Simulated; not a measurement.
This script for the program through its Python package starts 4 runs on FSr. What input does the engine get in each?

The script, `fsr_basis.py`:
```python
import dft as az
from ase import Atoms


def main() -> None:
    atoms = Atoms(['Sr', 'F'], positions=[
        (0.0, 0.0, 0.0),
        (0.0, 0.0, 2.325),
    ])
    mol = az.Crystal.molecule_from_ase(atoms)

    model = mol.calculation().functional('hf').spin('collinear', total=1)

    energies = {}
    for basis in ['def2-SVP', 'def2-SVPD', 'def2-TZVP', 'def2-TZVPP']:
        data = model.basis(gaussian=basis).run().report
        size = data['n_frozen'] + data['n_occupied'][0] + data['n_virtual'][0]
        energies[basis] = (data['reference_energy_ev'] / 27.211386246, data['free_energy_ev'] / 27.211386246)
        print(f'{basis:14s} {size:4d} orbitals  reference {energies[basis][0]:14.6f} Ha  total {energies[basis][1]:14.6f} Ha')

    last = energies['def2-TZVPP'][1]
    for basis, (_, total) in energies.items():
        print(f'{basis:14s} lies {27.211386 * (total - last):9.4f} eV above def2-TZVPP')


if __name__ == '__main__':
    main()
```

Run 1:
```yaml
crystal:
  periodic: [false, false, false]
  atoms:
    - { symbol: Sr, position_ang: [0.0, 0.0, 0.0] }
    - { symbol: F, position_ang: [0.0, 0.0, 2.325] }
basis:
  gaussian:
    orbitals: def2-SVP
hamiltonian:
  xc: hf
magnetization:
  spin_polarized: true
  initial_magnetization: 1.0
```

Run 2, against run 1:
```diff
-    orbitals: def2-SVP
+    orbitals: def2-SVPD
```

Run 3, against run 1:
```diff
-    orbitals: def2-SVP
+    orbitals: def2-TZVP
```

Run 4, against run 1:
```diff
-    orbitals: def2-SVP
+    orbitals: def2-TZVPP
```

```console
$ python fsr_basis.py
def2-SVP         37 orbitals  reference    -129.760596 Ha  total    -129.760596 Ha
def2-SVPD        49 orbitals  reference    -129.775688 Ha  total    -129.775688 Ha
def2-TZVP        64 orbitals  reference    -129.897205 Ha  total    -129.897205 Ha
def2-TZVPP       71 orbitals  reference    -129.897875 Ha  total    -129.897875 Ha
def2-SVP       lies    3.7355 eV above def2-TZVPP
def2-SVPD      lies    3.3249 eV above def2-TZVPP
def2-TZVP      lies    0.0182 eV above def2-TZVPP
def2-TZVPP     lies    0.0000 eV above def2-TZVPP
```

Against def2-SVP: def2-SVPD -15.1 mHa, def2-TZVP -136.6 mHa and def2-TZVPP -137.3 mHa. The last step alone is -0.67 mHa (these two sets differ little on atoms other than hydrogen).

The drop along the ladder measures the basis error, and is no property of the molecule. The geometry is a force-field or estimated start, not a minimum of this method, and the last set is no limit. Much of the fall in a total is atomic energy, which cancels in bond and reaction energies. def2 sets replace the cores of elements past krypton by effective core potentials. The run takes the species as open-shell (spin multiplicity 2), which needn't be its ground state. Timing: 1.6 s on 1 thread of Arm Neoverse V2, with other jobs on the host, peak memory 0.17 GiB.
